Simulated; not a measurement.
# VSeO3: one geometry, two states

An SCF can end in more than one state. 

Program: an electronic-structure code. Level of theory: DFT, PBE, with U_eff = 4.23 eV on V d, plane waves, PAW. These are calculated values, not measurements.

## (1) The cell

It takes space group R-3c (No. 167, trigonal). Conventional cell: a = 5.110 Å, b = 5.110 Å, c = 16.549 Å, α = 90.00°, β = 90.00°, γ = 120.00°. V (site symmetry -3) has 6 O at 2.32 Å as nearest neighbours. Se (site symmetry 32) is surrounded by 3 O at 1.42 Å. Around O (site symmetry 2) lie 1 Se at 1.42 Å.

Coordinates:

```
V Se O
1.0
     5.10952    0.00000    0.00000
    -2.55476    4.42497    0.00000
    -2.55476    1.47499    5.51619
V Se O
2 2 6
Direct
  0.00000 0.00000 0.00000
  0.50000 0.50000 0.50000
  0.25000 0.75000 0.75000
  0.75000 0.25000 0.25000
  0.52748 0.75000 0.75000
  0.25000 0.02748 0.75000
  0.97252 0.47252 0.75000
  0.47252 0.25000 0.25000
  0.75000 0.97252 0.25000
  0.02748 0.52748 0.25000
```

The states: A, V1 up, V2 down (collinear spin); B, V1 up, V2 up (collinear spin). Each run reads its own saved solution as saved_state.

## (2) Run from state A

input.yaml reads:

```yaml
crystal:
  lattice:
    - [5.10951566, 0.0, 0.0]
    - [-2.55475783, 4.42497054, 0.0]
    - [-2.55475783, 1.47498652, 5.51619191]
  atoms:
    - { symbol: V, position: [0.0, 0.0, 0.0], spin: 2.0 }
    - { symbol: V, position: [0.5, 0.5, 0.5], spin: -2.0 }
    - { symbol: Se, position: [0.25, 0.75, 0.75] }
    - { symbol: Se, position: [0.75, 0.25, 0.25] }
    - { symbol: O, position: [0.52748, 0.75, 0.75] }
    - { symbol: O, position: [0.25, 0.02748, 0.75] }
    - { symbol: O, position: [0.97252, 0.47252, 0.75] }
    - { symbol: O, position: [0.47252, 0.25, 0.25] }
    - { symbol: O, position: [0.75, 0.97252, 0.25] }
    - { symbol: O, position: [0.02748, 0.52748, 0.25] }
  symmetry: { detect: false, time_reversal: true }
kpoints:
  mp_grid: { grid: [4, 4, 4], shift: [0, 0, 0] }
magnetization:
  spin_polarized: true
scf:
  occupations: { method: fermi_dirac }
  lower_state_search: "off"
  max_iter: 200
hamiltonian:
  pseudopotentials: { kind: paw }
  xc: pbe
  hubbard:
    projectors: all-electron-ortho-atomic
    sites: [{ species: V, l: d, u_eff: 4.23 }]
basis:
  ecutwfc: 420
  fft_grid_basis: typed
output:
  forces: true
  stress: true
  eigenvalues: true
  bader: true
  populations: true
  elf: true
  write_potential: true
  volumetric_format: npy
  dos:
    e_range: [-12, 8]
    de: 0.05
    projected: { site_lists: { O: [O], Se: [Se], V: [V] } }
checkpoint:
  read: saved_state
```

The log of the run, cut to the lines that bear on the results:

```text
Warning: checkpoint.read: basis.xc_grid differs: saved 1, current 2 (points along each axis for each point of the dense box; where the key is left out runs that use forces, runs that use the stress, dielectric runs by a finite field, finite-displacement phonons, runs of [...]
Warning: RAYON_NUM_THREADS=2 ignored (pool sized by the plan → 2); use --threads N
V: projections on atomic orbitals take those of the free atom [Ne] 3s2 3p6 3d3 4s2, of charge +0.00 (hamiltonian.pseudopotentials.projection_atoms); the dataset's partial waves leave at most 5.8e-7 of an orbital's norm unspanned inside its sphere
Se: projections on atomic orbitals take those of the free atom [Ar] 3d10 4s2 4p4, of charge +0.00 (hamiltonian.pseudopotentials.projection_atoms); the dataset's partial waves leave at most 2.3e-6 of an orbital's norm unspanned inside its sphere
O: projections on atomic orbitals take those of the free atom [He] 2s2 2p4, of charge +0.00 (hamiltonian.pseudopotentials.projection_atoms); the dataset's partial waves leave at most 1.9e-8 of an orbital's norm unspanned inside its sphere
[...]
Pseudopotentials: kind: paw
Pseudopotential: V, paw, valence charge 13, recommended cutoff 420 eV (normal), V.paw
Pseudopotential: Se, paw, valence charge 16, recommended cutoff 420 eV (normal), Se.paw
Pseudopotential: O, paw, valence charge 6, recommended cutoff 420 eV (normal), O.paw
Functional definition: PBE
[...]
Crystal: 10 atoms, lattice volume = 124.718 Å³
[...]
  atom   1  V      0.00000004     0.00000004    -0.00000001
  atom   2  V     -0.00000009     0.00000003     0.00000003
  atom   3  Se     0.00008271     0.00013835    -0.00001938
  atom   4  Se    -0.00008285    -0.00013873     0.00001934
  atom   5  O     22.59293602    -0.00006270    -0.00014807
  atom   6  O    -11.29652763    19.56602669     0.00017996
  atom   7  O    -11.29641736   -19.56595417    -0.00000421
  atom   8  O    -22.59293556     0.00006262     0.00014799
[...]
--- Stress (GPa, compression-positive) ---
      124.756976      -0.000564      -0.000535
       -0.000564     124.756255       0.000363
       -0.000362       0.000238       2.468985
  P = ⅓ Tr σ = 83.9941 GPa (839.941 kbar)
--- Band table (eV; the first three rows and the last of 72) ---
[...]
Occupation matrices written to <dir>
--- Löwdin populations: 10 sites ---
  site symbol       q [e]    m [muB]
     0      V     12.0832     3.3392
     1      V     12.0832    -3.3392
     2     Se     13.9387     0.0000
     3     Se     13.9387     0.0000
     4      O      6.8076     0.0000
     5      O      6.8076    -0.0000
     6      O      6.8076     0.0000
     7      O      6.8076     0.0000
     8      O      6.8076    -0.0000
     9      O      6.8076     0.0000
  spilling = 0.011818 (of n_electrons = 94.000000)
--- Bader charges: 10 sites ---
  site symbol  charge [e]  shift [e]    m [muB]
     0      V      1.3994     0.0018     3.0777
     1      V      1.3994     0.0018    -3.0777
     2     Se      2.5419     0.0268     0.0000
     3     Se      2.5419     0.0268     0.0000
     4      O     -1.3138     0.0083     0.0000
     5      O     -1.3138     0.0083     0.0000
     6      O     -1.3138     0.0084     0.0000
     7      O     -1.3138     0.0083     0.0000
     8      O     -1.3138     0.0083     0.0000
     9      O     -1.3138     0.0084     0.0000
  estimated error of the sums over rays = 6.7e-4 e
```

It took 53 s on 2 threads of an x86-64 CPU, shared host; peak memory 0.86 GiB.

## (3) What state A looks like

Counts of states in windows (eV from the Fermi level; tetrahedra), total and projected:

```tsv
from	to	total	up	down	O p	Se p	V d
-9.0	-8.0	6.39	3.20	3.20	5.74	0.08	0.25
-8.0	-7.0	9.50	4.75	4.75	8.89	0.05	0.32
-7.0	-6.0	4.11	2.05	2.05	3.90	0.03	0.12
-6.0	-5.0	0.00	0.00	0.00	0.00	0.00	0.00
-5.0	-4.0	4.03	2.01	2.01	0.24	0.02	3.74
-4.0	-3.0	1.98	0.99	0.99	0.14	0.02	1.80
-3.0	-2.0	0.01	0.01	0.01	0.00	0.00	0.00
-2.0	-1.0	0.57	0.29	0.29	0.09	0.04	0.03
-1.0	0.0	3.42	1.71	1.71	0.84	0.86	0.58
0.0	1.0	5.58	2.78	2.78	1.06	1.14	2.18
1.0	2.0	2.43	1.22	1.22	0.44	0.18	1.18
2.0	3.0	3.90	1.95	1.95	0.11	0.10	2.99
3.0	4.0	8.06	4.04	4.04	0.46	0.20	5.86
```

On the mesh the valence top lies at -0.40 eV and the conduction bottom at 0.18 eV on this scale.

Gathered by element (positive charge: electrons given up): Löwdin charges also hold the electrons that the projection spills.

```tsv
element	atoms	Bader charge (e)	Bader volume (Å³)	Löwdin charge (e)	Bader moment, size (μB)
V	2	+1.40	12.7	+0.92	3.08
Se	2	+2.54	11.2	+2.06	0.00
O	6	-1.31	12.8	-0.81	0.00
```

Löwdin charges rest on a small set of atomic orbitals that misses 1.2 % of the electrons, so they need not add up to the cell's charge and can differ from Bader's even in sign.

Eigenvalues of the corrected shells' occupation matrices:

```tsv
atom	shell	spin	eigenvalues
V1	d	up	0.22 0.22 0.99 0.99 0.99
V1	d	down	0.01 0.01 0.01 0.06 0.06
V2	d	up	0.01 0.01 0.01 0.06 0.06
V2	d	down	0.22 0.22 0.99 0.99 0.99
```

The main site moments: V1 up, V2 down.

## (4) Run from state B

input.yaml: that of step 2 with these lines changed.

```diff
@@ -7,3 +7,3 @@
     - { symbol: V, position: [0.0, 0.0, 0.0], spin: 2.0 }
-    - { symbol: V, position: [0.5, 0.5, 0.5], spin: -2.0 }
+    - { symbol: V, position: [0.5, 0.5, 0.5], spin: 2.0 }
     - { symbol: Se, position: [0.25, 0.75, 0.75] }
```

The log of the run, cut to the lines that bear on the results:

```text
Warning: checkpoint.read: basis.xc_grid differs: saved 1, current 2 (points along each axis for each point of the dense box; where the key is left out runs that use forces, runs that use the stress, dielectric runs by a finite field, finite-displacement phonons, runs of [...]
Warning: RAYON_NUM_THREADS=2 ignored (pool sized by the plan → 2); use --threads N
V: projections on atomic orbitals take those of the free atom [Ne] 3s2 3p6 3d3 4s2, of charge +0.00 (hamiltonian.pseudopotentials.projection_atoms); the dataset's partial waves leave at most 5.8e-7 of an orbital's norm unspanned inside its sphere
Se: projections on atomic orbitals take those of the free atom [Ar] 3d10 4s2 4p4, of charge +0.00 (hamiltonian.pseudopotentials.projection_atoms); the dataset's partial waves leave at most 2.3e-6 of an orbital's norm unspanned inside its sphere
[...]
  P = ⅓ Tr σ = 84.9284 GPa (849.284 kbar)
--- Band table (eV; the first three rows and the last of 72) ---
[...]
Occupation matrices written to <dir>
--- Löwdin populations: 10 sites ---
  site symbol       q [e]    m [muB]
     0      V     12.0966     3.3504
     1      V     12.0966     3.3504
     2     Se     13.9325     0.5919
     3     Se     13.9325     0.5919
     4      O      6.8074     0.1168
     5      O      6.8074     0.1168
     6      O      6.8074     0.1168
     7      O      6.8074     0.1168
     8      O      6.8074     0.1168
     9      O      6.8074     0.1168
  spilling = 0.011675 (of n_electrons = 94.000000)
--- Bader charges: 10 sites ---
  site symbol  charge [e]  shift [e]    m [muB]
     0      V      1.3884     0.0018     3.0918
     1      V      1.3883     0.0018     3.0918
     2     Se      2.5450     0.0270     0.6071
     3     Se      2.5451     0.0270     0.6071
     4      O     -1.3112     0.0084     0.2521
     5      O     -1.3112     0.0084     0.2521
     6      O     -1.3111     0.0084     0.2521
     7      O     -1.3112     0.0084     0.2521
     8      O     -1.3112     0.0084     0.2521
     9      O     -1.3111     0.0084     0.2521
  estimated error of the sums over rays = 6.3e-4 e
```

It took 56 s on 2 threads of an x86-64 CPU, shared host; peak memory 0.86 GiB.

## (5) What state B looks like

Counts of states in windows (eV from the Fermi level; tetrahedra), total and projected:

```tsv
from	to	total	up	down	O p	Se p	V d
-8.0	-7.0	9.01	3.87	5.12	8.42	0.05	0.27
-7.0	-6.0	4.97	1.91	3.06	4.74	0.03	0.12
-6.0	-5.0	0.00	0.00	0.00	0.00	0.00	0.00
-5.0	-4.0	2.38	2.38	0.00	0.08	0.01	2.27
-4.0	-3.0	3.62	3.62	0.00	0.24	0.03	3.33
-3.0	-2.0	0.05	0.05	0.00	0.01	0.00	0.00
-2.0	-1.0	0.54	0.50	0.04	0.09	0.05	0.04
-1.0	0.0	3.42	3.03	0.40	0.82	0.83	0.60
0.0	1.0	4.76	2.28	2.48	0.91	0.99	1.87
1.0	2.0	3.22	2.14	1.07	0.60	0.35	1.45
2.0	3.0	3.13	0.19	2.94	0.07	0.06	2.62
```

By element, from the tables in the log (a charge is positive for electrons lost): Löwdin charges also hold the electrons that the projection spills.

```tsv
element	atoms	Bader charge (e)	Bader volume (Å³)	Löwdin charge (e)	Bader moment, size (μB)
V	2	+1.39	12.8	+0.90	3.09
Se	2	+2.55	11.2	+2.07	0.61
O	6	-1.31	12.8	-0.81	0.25
```

The Löwdin projection spills 1.2 % of the electrons and depends on the orbitals chosen; where it disagrees with Bader's partition, neither is an observable.

Eigenvalues of the corrected shells' occupation matrices:

```tsv
atom	shell	spin	eigenvalues
V1	d	up	0.22 0.22 0.99 0.99 0.99
V1	d	down	0.01 0.01 0.01 0.06 0.06
V2	d	up	0.22 0.22 0.99 0.99 0.99
V2	d	down	0.01 0.01 0.01 0.06 0.06
```

The main site moments: V1 up, V2 up.

## (6) The states side by side

```tsv
state	free energy (meV/atom)	largest site moment (μB)	size of the net moment (μB/cell)	gap (eV)	pressure (GPa)	largest force (eV/Å)	SCF cycles
A	0.0	2.61	0.00	0.58	84.0	22.59	10
B	21.3	2.62	8.91	metal	84.9	22.61	11
```

What this shows: State A wins by 21.3 meV per atom over B. They differ in kind: A is gapped, B is a metal. The atoms are far from rest (forces to 22.6 eV/Å), so order and character hold for this geometry alone. At the same volume their pressures differ by 0.9 GPa. Every run converged, so convergence alone does not show that a state is the lowest.

Limits of this run: a band edge lies within two smearing widths of the Fermi level; atoms or cell far from equilibrium; the k mesh is coarse for a cell without a gap.
